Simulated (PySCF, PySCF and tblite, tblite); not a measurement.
# C₃H₁₁BrSi₂: conformers and averaged spectra, part 2 of 4

PySCF and tblite. Atoms count from 0. Earlier steps stand in the parts before.

### Step 4. GFN2-xTB relaxation, conformer 5

Job settings and geometry (Å):

```
{"job": {"xc": "GFN2-xTB", "basis": "xTB", "kind": "relax"}, "charge": 0, "multiplicity": 1}
C     -0.836500    -1.181500    -0.915700
C     -0.752900    -0.139700     0.205200
C     -2.081000     0.588300     0.347500
Si     0.722400     1.062700     0.019000
Si     2.714300    -0.085600     0.269400
Br     2.780800    -1.105300     2.226100
H     -0.999300    -0.695400    -1.891700
H      0.069100    -1.782800    -0.979000
H     -1.678300    -1.865900    -0.740300
H     -0.590400    -0.690200     1.158100
H     -2.084000     1.290400     1.185500
H     -2.330200     1.158400    -0.560400
H     -2.911400    -0.117400     0.526200
H      0.645400     1.714500    -1.307600
H      0.608600     2.123800     1.069200
H      2.843400    -1.112700    -0.791400
H      3.873000     0.850300     0.170000
```

Standard output:

```text
step      E/eV     max force
  0    -533.55694    1.048
  1    -533.59690    0.674
  2    -533.62165    0.332
  3    -533.63271    0.361
  4    -533.64724    0.346
  5    -533.65549    0.235
  6    -533.66090    0.193
  7    -533.66400    0.181
  8    -533.66606    0.164
  9    -533.66798    0.129
 10    -533.66956    0.086
 11    -533.67072    0.078
 12    -533.67152    0.070
 13    -533.67211    0.073
 14    -533.67266    0.059
 15    -533.67316    0.054
 16    -533.67353    0.041
 17    -533.67377    0.038
 18    -533.67377    0.038
 19    -533.67386    0.024
 20    -533.67403    0.021
 21    -533.67408    0.024
 22    -533.67424    0.021
 23    -533.67434    0.021
 24    -533.67444    0.022
 25    -533.67454    0.033
 26    -533.67464    0.032
 27    -533.67472    0.023
 28    -533.67480    0.024
 29    -533.67487    0.022
 30    -533.67494    0.026
 31    -533.67501    0.021
 32    -533.67505    0.013
 33    -533.67508    0.015
 34    -533.67512    0.021
 35    -533.67516    0.020
 36    -533.67519    0.014
 37    -533.67522    0.014
 38    -533.67525    0.017
 39    -533.67529    0.023
 40    -533.67534    0.023
 41    -533.67539    0.020
 42    -533.67543    0.015
 43    -533.67547    0.018
 44    -533.67554    0.024
 45    -533.67563    0.033
 46    -533.67575    0.037
 47    -533.67589    0.032
 48    -533.67604    0.036
 49    -533.67621    0.048
 50    -533.67639    0.046
 51    -533.67656    0.034
 52    -533.67670    0.023
 53    -533.67681    0.030
 54    -533.67694    0.037
 55    -533.67708    0.037
 56    -533.67722    0.031
 57    -533.67735    0.026
 58    -533.67746    0.023
 59    -533.67756    0.022
 60    -533.67764    0.022
 61    -533.67771    0.022
 62    -533.67779    0.024
 63    -533.67789    0.031
 64    -533.67801    0.032
 65    -533.67814    0.030
 66    -533.67829    0.036
 67    -533.67841    0.028
 68    -533.67851    0.028
 69    -533.67861    0.022
 70    -533.67872    0.040
 71    -533.67887    0.055
 72    -533.67906    0.056
 73    -533.67925    0.038
 74    -533.67940    0.033
 75    -533.67951    0.026
 76    -533.67965    0.027
 77    -533.67980    0.036
 78    -533.67999    0.040
 79    -533.68014    0.029
 80    -533.68022    0.029
 81    -533.68030    0.024
 82    -533.68041    0.033
 83    -533.68053    0.032
 84    -533.68065    0.027
 85    -533.68074    0.026
 86    -533.68083    0.024
 87    -533.68093    0.032
 88    -533.68103    0.022
 89    -533.68109    0.017
 90    -533.68113    0.016
 91    -533.68117    0.018
 92    -533.68124    0.025
 93    -533.68133    0.022
 94    -533.68140    0.016
 95    -533.68143    0.013
 96    -533.68146    0.015
 97    -533.68150    0.019
 98    -533.68156    0.023
 99    -533.68162    0.019
100    -533.68166    0.017
101    -533.68168    0.014
102    -533.68171    0.016
103    -533.68176    0.022
104    -533.68180    0.018
105    -533.68183    0.013
106    -533.68185    0.011
107    -533.68187    0.010
108    -533.68188    0.013
109    -533.68190    0.008
110    -533.68191    0.007
111    -533.68192    0.007
112    -533.68193    0.010
113    -533.68195    0.010
114    -533.68197    0.014
115    -533.68200    0.016
116    -533.68202    0.017
117    -533.68205    0.017
118    -533.68208    0.014
119    -533.68210    0.011
120    -533.68213    0.011
121    -533.68215    0.019
122    -533.68220    0.025
123    -533.68227    0.024
124    -533.68234    0.022
125    -533.68239    0.022
126    -533.68245    0.017
127    -533.68251    0.020
128    -533.68257    0.017
129    -533.68262    0.016
130    -533.68267    0.017
131    -533.68271    0.015
132    -533.68276    0.018
133    -533.68282    0.022
134    -533.68288    0.027
135    -533.68294    0.029
136    -533.68299    0.028
137    -533.68305    0.031
138    -533.68308    0.017
139    -533.68311    0.014
140    -533.68313    0.014
141    -533.68315    0.011
142    -533.68317    0.012
143    -533.68319    0.012
144    -533.68321    0.009
145    -533.68323    0.010
146    -533.68324    0.010
147    -533.68325    0.010
148    -533.68327    0.008
149    -533.68329    0.010
150    -533.68331    0.012
151    -533.68334    0.015
152    -533.68337    0.013
153    -533.68340    0.012
154    -533.68343    0.011
155    -533.68345    0.013
156    -533.68347    0.014
157    -533.68348    0.011
158    -533.68350    0.011
159    -533.68352    0.010
160    -533.68353    0.013
161    -533.68355    0.017
162    -533.68357    0.018
163    -533.68359    0.016
164    -533.68362    0.014
165    -533.68365    0.012
166    -533.68367    0.009
167    -533.68369    0.009
168    -533.68370    0.008
169    -533.68371    0.008
170    -533.68372    0.008
171    -533.68373    0.007
172    -533.68375    0.007
173    -533.68375    0.006
174    -533.68376    0.005
175    -533.68376    0.005
176    -533.68376    0.005
177    -533.68377    0.003
```

The energy fell by 0.127 eV, and the atoms moved 0.29 Å (root mean square).

### Step 5. Shieldings, conformer 1: mPW1PW91/pcSseg-1 in benzene

Job settings and geometry (Å):

```
{"job": {"xc": "mPW1PW91", "basis": "pcSseg-1", "solvent": "benzene", "kind": "nmr", "pop": true}, "charge": 0, "multiplicity": 1}
C     -1.238230    -1.083404     0.908344
C     -1.003159     0.341462     0.413985
C     -1.328666     0.450286    -1.074044
Si     0.780504     0.922590     0.779208
Si     2.295986    -0.353010    -0.415565
Br     3.015154     0.788992    -2.199641
H     -1.028123    -1.166194     1.973232
H     -2.273277    -1.381226     0.743866
H     -0.600672    -1.790481     0.378275
H     -1.690936     0.999180     0.956614
H     -2.362782     0.164565    -1.263798
H     -1.188283     1.468525    -1.431593
H     -0.688665    -0.207265    -1.662199
H      0.886665     2.347371     0.439608
H      1.049835     0.777199     2.216888
H      3.549348    -0.676566     0.262277
H      1.818305    -1.589994    -1.035369
```

Standard output:

```text
coarse grid: 62888 points
cycle   1  E = -3273.9564710223  dE = -9.803e-01  |g| = 7.527e-01  |ddm| = 3.609e+00
cycle   2  E = -3273.9501940251  dE =  6.277e-03  |g| = 5.067e-01  |ddm| = 7.644e-01
cycle   3  E = -3273.9967960803  dE = -4.660e-02  |g| = 1.668e-01  |ddm| = 5.557e-01
cycle   4  E = -3274.0039993312  dE = -7.203e-03  |g| = 3.135e-02  |ddm| = 1.640e-01
cycle   5  E = -3274.0041562323  dE = -1.569e-04  |g| = 7.109e-03  |ddm| = 2.774e-02
cycle   6  E = -3274.0041684127  dE = -1.218e-05  |g| = 1.257e-03  |ddm| = 6.383e-03
cycle   7  E = -3274.0041686613  dE = -2.486e-07  |g| = 3.369e-04  |ddm| = 1.456e-03
final grid: 129648 points
cycle   8  E = -3274.0041687370  dE = -6.738e-08  |g| = 3.344e-04  |ddm| = 2.019e-03
cycle   9  E = -3274.0041687378  dE = -8.399e-10  |g| = 3.435e-04  |ddm| = 6.241e-04
cycle  10  E = -3274.0041687528  dE = -1.495e-08  |g| = 1.908e-05  |ddm| = 2.754e-04
cycle  11  E = -3274.0041687529  dE = -8.276e-11  |g| = 7.730e-06  |ddm| = 2.538e-05
converged SCF energy = -3274.0041687529

GIAO shielding tensors (ppm)
atom      isotropic    diamagn.    paramagn.     s11        s22        s33       span
  0 C      164.309     248.484     -84.175    149.885    156.818    186.226     36.341
  1 C      171.159     250.871     -79.712    166.095    172.285    175.096      9.001
  2 C      164.279     249.159     -84.880    152.276    156.111    184.450     32.174
  3 Si     401.347     881.156    -479.809    368.951    383.354    451.735     82.785
  4 Si     385.744     877.477    -491.734    327.794    380.524    448.913    121.118
  5 Br    2869.523    3124.919    -255.397   2752.929   2874.525   2981.113    228.184
  6 H       30.570      30.457       0.113     25.733     28.295     37.682     11.950
  7 H       30.411      29.973       0.438     25.977     27.516     37.740     11.763
  8 H       30.893      31.607      -0.714     26.412     30.788     35.479      9.067
  9 H       30.322      31.706      -1.384     26.620     27.341     37.006     10.386
 10 H       30.375      30.251       0.124     25.754     27.713     37.658     11.905
 11 H       30.307      30.833      -0.526     26.015     28.332     36.575     10.560
 12 H       30.705      31.850      -1.145     26.338     30.562     35.214      8.876
 13 H       27.702      29.931      -2.229     24.151     26.408     32.547      8.396
 14 H       27.760      30.006      -2.246     23.968     25.919     33.394      9.426
 15 H       26.522      27.545      -1.022     21.124     25.490     32.954     11.830
 16 H       26.316      28.756      -2.440     21.873     25.514     31.561      9.688
```

Run time: 41 s. Hardware: 1 thread of Arm Neoverse V1, shared host; peak memory 1 GiB.

Key values: HOMO -7.79 eV, LUMO -0.75 eV; dipole 2.97 D.

Orbitals, density, ELF and potential are computed afterwards from the orbital file.

Frontier orbitals at mPW1PW91/pcSseg-1, with the share of their density that lies nearest to each atom:

```csv
orbital,energy (eV),lies on
HOMO,-7.79,Br5 47 %; Si3 14 %; Si4 10 %
LUMO,-0.75,"Si4 30 %; Br5 17 %; H15, H16 about 11 % each"
```

ELF in a plane through or near 7 of the atoms.

Values, 10 rows by 14 columns:
```
0.00 0.00 0.00 0.00 0.00 0.00 0.00 0.00 0.00 0.00 0.00 0.00 0.00 0.00
0.00 0.00 0.06 0.18 0.11 0.00 0.00 0.00 0.01 0.00 0.00 0.00 0.00 0.00
0.00 0.19 0.64 0.79 0.78 0.16 0.01 0.15 0.30 0.31 0.31 0.00 0.00 0.00
0.01 0.56 0.76 0.38 0.78 0.13 0.06 0.73 0.10 0.99 0.99 0.01 0.00 0.00
0.00 0.45 0.80 0.66 0.71 0.30 0.03 0.35 0.67 0.50 0.18 0.00 0.00 0.00
0.00 0.00 0.04 0.51 0.79 0.40 0.35 0.23 0.78 0.42 0.52 0.02 0.00 0.00
0.00 0.05 0.99 1.00 0.64 0.47 0.10 0.10 0.40 0.57 0.86 0.06 0.00 0.00
0.00 0.00 0.74 0.98 0.20 0.02 0.01 0.09 0.99 0.96 0.06 0.00 0.00 0.00
0.00 0.00 0.00 0.00 0.00 0.00 0.00 0.00 0.42 0.33 0.00 0.00 0.00 0.00
0.00 0.00 0.00 0.00 0.00 0.00 0.00 0.00 0.00 0.00 0.00 0.00 0.00 0.00
```
The map spans 12.0 Å across and 9.5 Å up, centred on the molecule. Atoms in the plane (x, y in Å): C0 (1.5, -1.1), C2 (1.1, 1.4), Si4 (-2.3, -0.3), Br5 (-3.4, 1.7), H6 (1.4, -2.1), H10 (2.1, 1.6), H15 (-3.4, -1.2).

log10 of the density (e/Å³) in the same plane.

Ten even steps from '0' (-4.0) to '9' (3.7):
```
0000000000000000000000000000
0000011100000000000000000000
0011222221100111111100000000
0112333332111122222110000000
0123444443222233333321000000
1234455543322344444432100000
1234569544323445555432100000
1234556544333445655432100000
1233455544433345554332100000
0123344455443344444332100000
0112334576444344554432100000
0012345554443344555443210000
0012345544433334555443210000
0012344443332334555432100000
0011233322222234454321100000
0001122221111123343321000000
0000011110000112222110000000
0000000000000001111100000000
0000000000000000000000000000
0000000000000000000000000000
```
The map spans 12.0 Å across and 9.5 Å up, centred on the molecule. Atoms in the plane (x, y in Å): C0 (1.5, -1.1), C2 (1.1, 1.4), Si4 (-2.3, -0.3), Br5 (-3.4, 1.7), H6 (1.4, -2.1), H10 (2.1, 1.6), H15 (-3.4, -1.2).

On the surface of density 0.002 e/bohr³ the electrostatic potential runs from -0.75 V near Br5 to 1.39 V near Si4.

### Step 6. Single-point energy, conformer 1: PBE0/def2-SVP in benzene

Changed since step 5:

```diff
@@ -1,2 +1,2 @@
-{"job": {"xc": "mPW1PW91", "basis": "pcSseg-1", "solvent": "benzene", "kind": "nmr", "pop": true}, "charge": 0, "multiplicity": 1}
+{"job": {"xc": "PBE0", "basis": "def2-SVP", "solvent": "benzene", "kind": "sp"}, "charge": 0, "multiplicity": 1}
 C     -1.238230    -1.083404     0.908344
```

Standard output:

```text
coarse grid: 62888 points
cycle   1  E = -3272.8129899469  dE = -8.696e-01  |g| = 3.612e-01  |ddm| = 3.831e+00
cycle   2  E = -3272.8035561386  dE =  9.434e-03  |g| = 4.072e-01  |ddm| = 8.845e-01
cycle   3  E = -3272.8513401865  dE = -4.778e-02  |g| = 4.144e-02  |ddm| = 4.831e-01
cycle   4  E = -3272.8516504223  dE = -3.102e-04  |g| = 1.717e-02  |ddm| = 5.242e-02
cycle   5  E = -3272.8517240708  dE = -7.365e-05  |g| = 4.472e-03  |ddm| = 2.029e-02
cycle   6  E = -3272.8517280957  dE = -4.025e-06  |g| = 3.802e-04  |ddm| = 4.230e-03
final grid: 129648 points
cycle   7  E = -3272.8517353902  dE = -7.787e-08  |g| = 3.158e-04  |ddm| = 2.349e-03
cycle   8  E = -3272.8517353957  dE = -5.475e-09  |g| = 2.778e-04  |ddm| = 6.603e-04
cycle   9  E = -3272.8517354062  dE = -1.056e-08  |g| = 2.393e-05  |ddm| = 2.923e-04
cycle  10  E = -3272.8517354064  dE = -1.710e-10  |g| = 5.803e-06  |ddm| = 3.522e-05
converged SCF energy = -3272.8517354064
```

Wall time 10 s (1 thread of Arm Neoverse V1, shared host); peak memory 0.8 GiB.

This run: HOMO -7.67 eV, LUMO -0.63 eV; dipole 2.87 D.

### Step 7. Shieldings, conformer 2: mPW1PW91/pcSseg-1 in benzene

Job settings and geometry (Å):

```
{"job": {"xc": "mPW1PW91", "basis": "pcSseg-1", "solvent": "benzene", "kind": "nmr", "pop": false}, "charge": 0, "multiplicity": 1}
C      0.939931     1.390758    -0.057681
C      0.816047    -0.081022     0.328012
C      2.084826    -0.833679    -0.055101
Si    -0.710616    -0.889025    -0.482188
Si    -2.599897     0.302451     0.105543
Br    -4.395574    -0.891789    -0.476009
H      0.069176     1.961442     0.264635
H      1.821349     1.835797     0.403345
H      1.038340     1.497109    -1.136954
H      0.713494    -0.135356     1.418708
H      2.958144    -0.391776     0.424155
H      2.023388    -1.876883     0.247119
H      2.238542    -0.800059    -1.132031
H     -0.527072    -0.895497    -1.941465
H     -0.793394    -2.290970    -0.049090
H     -2.838605     0.542036     1.528154
H     -2.845077     1.568495    -0.583554
```

Standard output:

```text
coarse grid: 62888 points
cycle   1  E = -3273.9566376984  dE = -9.721e-01  |g| = 7.541e-01  |ddm| = 3.602e+00
cycle   2  E = -3273.9482675917  dE =  8.370e-03  |g| = 5.172e-01  |ddm| = 7.733e-01
cycle   3  E = -3273.9969399148  dE = -4.867e-02  |g| = 1.699e-01  |ddm| = 5.704e-01
cycle   4  E = -3274.0044394931  dE = -7.500e-03  |g| = 2.978e-02  |ddm| = 1.687e-01
cycle   5  E = -3274.0045777985  dE = -1.383e-04  |g| = 7.428e-03  |ddm| = 2.662e-02
cycle   6  E = -3274.0045910662  dE = -1.327e-05  |g| = 1.269e-03  |ddm| = 6.598e-03
cycle   7  E = -3274.0045913154  dE = -2.492e-07  |g| = 3.454e-04  |ddm| = 1.425e-03
final grid: 129648 points
cycle   8  E = -3274.0045870002  dE = -4.982e-08  |g| = 3.519e-04  |ddm| = 1.638e-03
cycle   9  E = -3274.0045870014  dE = -1.166e-09  |g| = 3.690e-04  |ddm| = 6.738e-04
cycle  10  E = -3274.0045870163  dE = -1.492e-08  |g| = 1.942e-05  |ddm| = 3.027e-04
cycle  11  E = -3274.0045870164  dE = -1.123e-10  |g| = 6.909e-06  |ddm| = 2.861e-05
converged SCF energy = -3274.0045870164

GIAO shielding tensors (ppm)
atom      isotropic    diamagn.    paramagn.     s11        s22        s33       span
  0 C      163.044     249.399     -86.355    147.646    157.008    184.478     36.832
  1 C      169.995     251.216     -81.221    164.357    170.864    174.764     10.406
  2 C      162.636     246.793     -84.156    147.148    154.062    186.700     39.552
  3 Si     400.270     881.400    -481.129    359.446    369.170    472.195    112.749
  4 Si     384.549     877.252    -492.703    332.425    377.418    443.802    111.377
  5 Br    2917.822    3123.470    -205.648   2806.240   2972.769   2974.458    168.218
  6 H       30.815      31.945      -1.129     25.205     30.543     36.698     11.494
  7 H       30.448      30.594      -0.146     26.020     27.716     37.608     11.588
  8 H       30.839      31.548      -0.709     27.504     29.054     35.959      8.455
  9 H       30.575      33.261      -2.686     27.096     28.695     35.932      8.836
 10 H       30.400      29.411       0.989     25.874     27.617     37.709     11.835
 11 H       30.353      29.802       0.551     25.340     28.551     37.167     11.826
 12 H       30.834      30.234       0.601     27.033     29.203     36.268      9.235
 13 H       27.983      30.276      -2.293     24.537     27.615     31.798      7.260
 14 H       27.785      30.148      -2.363     23.522     27.521     32.312      8.791
 15 H       26.452      28.488      -2.036     21.104     26.218     32.034     10.929
 16 H       26.363      28.308      -1.945     20.951     26.288     31.850     10.899
```

Wall time 28 s (1 thread of Arm Neoverse V1, shared host); peak memory 1.2 GiB.

This run: HOMO -7.73 eV, LUMO -0.69 eV; dipole 3.39 D.

### Step 8. Single-point energy, conformer 2: PBE0/def2-SVP in benzene

Changed since step 7:

```diff
@@ -1,2 +1,2 @@
-{"job": {"xc": "mPW1PW91", "basis": "pcSseg-1", "solvent": "benzene", "kind": "nmr", "pop": false}, "charge": 0, "multiplicity": 1}
+{"job": {"xc": "PBE0", "basis": "def2-SVP", "solvent": "benzene", "kind": "sp"}, "charge": 0, "multiplicity": 1}
 C      0.939931     1.390758    -0.057681
```

Standard output:

```text
coarse grid: 62888 points
cycle   1  E = -3272.8130750114  dE = -8.613e-01  |g| = 3.629e-01  |ddm| = 3.832e+00
cycle   2  E = -3272.8023416863  dE =  1.073e-02  |g| = 4.145e-01  |ddm| = 8.843e-01
cycle   3  E = -3272.8515448486  dE = -4.920e-02  |g| = 3.954e-02  |ddm| = 4.841e-01
cycle   4  E = -3272.8518338875  dE = -2.890e-04  |g| = 1.665e-02  |ddm| = 5.263e-02
cycle   5  E = -3272.8519030937  dE = -6.921e-05  |g| = 4.609e-03  |ddm| = 2.051e-02
cycle   6  E = -3272.8519074392  dE = -4.345e-06  |g| = 3.295e-04  |ddm| = 4.438e-03
final grid: 129648 points
cycle   7  E = -3272.8518790318  dE = -5.432e-08  |g| = 2.665e-04  |ddm| = 1.824e-03
cycle   8  E = -3272.8518790323  dE = -5.239e-10  |g| = 2.632e-04  |ddm| = 5.408e-04
cycle   9  E = -3272.8518790489  dE = -1.656e-08  |g| = 2.561e-05  |ddm| = 2.766e-04
cycle  10  E = -3272.8518790491  dE = -1.987e-10  |g| = 3.220e-06  |ddm| = 3.580e-05
converged SCF energy = -3272.8518790491
```

Wall time 10 s (1 thread of Arm Neoverse V1, shared host); peak memory 0.79 GiB.

Key values: HOMO -7.60 eV, LUMO -0.58 eV; dipole 3.32 D.

### Step 9. Shieldings, conformer 3: mPW1PW91/pcSseg-1 in benzene

Job settings and geometry (Å):

```
{"job": {"xc": "mPW1PW91", "basis": "pcSseg-1", "solvent": "benzene", "kind": "nmr", "pop": false}, "charge": 0, "multiplicity": 1}
C     -1.187736     0.169567     1.404517
C     -1.095846     0.320042    -0.111057
C     -1.316296    -1.027510    -0.791880
Si     0.559816     1.109677    -0.638570
Si     2.312323    -0.253729     0.004862
Br     4.225106     0.710947    -0.634441
H     -2.160079    -0.228533     1.693432
H     -0.425037    -0.515560     1.774800
H     -1.055539     1.129284     1.900511
H     -1.901751     0.989696    -0.428697
H     -2.289859    -1.438425    -0.525919
H     -1.276630    -0.928159    -1.874949
H     -0.557063    -1.747288    -0.485803
H      0.544731     1.303289    -2.095601
H      0.665343     2.438336    -0.018594
H      2.535704    -0.447407     1.437375
H      2.415815    -1.572197    -0.619897
```

Standard output:

```text
coarse grid: 62888 points
cycle   1  E = -3273.9570587053  dE = -9.763e-01  |g| = 7.536e-01  |ddm| = 3.606e+00
cycle   2  E = -3273.9511033416  dE =  5.955e-03  |g| = 5.079e-01  |ddm| = 7.575e-01
cycle   3  E = -3273.9974696965  dE = -4.637e-02  |g| = 1.654e-01  |ddm| = 5.520e-01
cycle   4  E = -3274.0045514973  dE = -7.082e-03  |g| = 3.049e-02  |ddm| = 1.659e-01
cycle   5  E = -3274.0047092310  dE = -1.577e-04  |g| = 7.274e-03  |ddm| = 2.853e-02
cycle   6  E = -3274.0047219029  dE = -1.267e-05  |g| = 1.238e-03  |ddm| = 6.492e-03
cycle   7  E = -3274.0047221349  dE = -2.320e-07  |g| = 3.351e-04  |ddm| = 1.480e-03
final grid: 129648 points
cycle   8  E = -3274.0047377969  dE = -6.503e-08  |g| = 3.493e-04  |ddm| = 1.867e-03
cycle   9  E = -3274.0047377980  dE = -1.062e-09  |g| = 3.627e-04  |ddm| = 6.824e-04
cycle  10  E = -3274.0047378144  dE = -1.641e-08  |g| = 2.298e-05  |ddm| = 2.980e-04
cycle  11  E = -3274.0047378145  dE = -1.032e-10  |g| = 8.212e-06  |ddm| = 3.014e-05
converged SCF energy = -3274.0047378145

GIAO shielding tensors (ppm)
atom      isotropic    diamagn.    paramagn.     s11        s22        s33       span
  0 C      162.999     248.848     -85.849    150.735    153.825    184.437     33.702
  1 C      170.051     251.275     -81.224    167.003    170.312    172.838      5.834
  2 C      162.998     248.842     -85.845    150.701    153.851    184.441     33.740
  3 Si     402.002     881.105    -479.104    364.082    374.572    467.351    103.269
  4 Si     384.732     877.330    -492.598    325.648    379.307    449.243    123.595
  5 Br    2935.391    3123.334    -187.942   2817.160   2970.291   3018.724    201.564
  6 H       30.424      30.121       0.302     25.921     27.670     37.680     11.759
  7 H       31.103      31.897      -0.794     26.735     30.933     35.642      8.907
  8 H       30.349      30.667      -0.318     25.789     28.360     36.899     11.110
  9 H       30.482      31.814      -1.331     26.986     27.481     36.980      9.994
 10 H       30.424      30.119       0.305     25.922     27.669     37.680     11.759
 11 H       30.350      30.665      -0.315     25.788     28.361     36.901     11.113
 12 H       31.100      31.893      -0.793     26.731     30.929     35.639      8.908
 13 H       27.732      30.011      -2.278     23.896     26.816     32.485      8.590
 14 H       27.731      30.008      -2.278     23.894     26.813     32.485      8.591
 15 H       26.332      28.393      -2.061     20.760     26.377     31.858     11.099
 16 H       26.331      28.395      -2.063     20.759     26.377     31.858     11.099
```

Wall time 29 s (1 thread of Arm Neoverse V1, shared host); peak memory 1.1 GiB.

This run: HOMO -7.77 eV, LUMO -0.75 eV; dipole 3.37 D.

(Continued in part 3 of 4.)
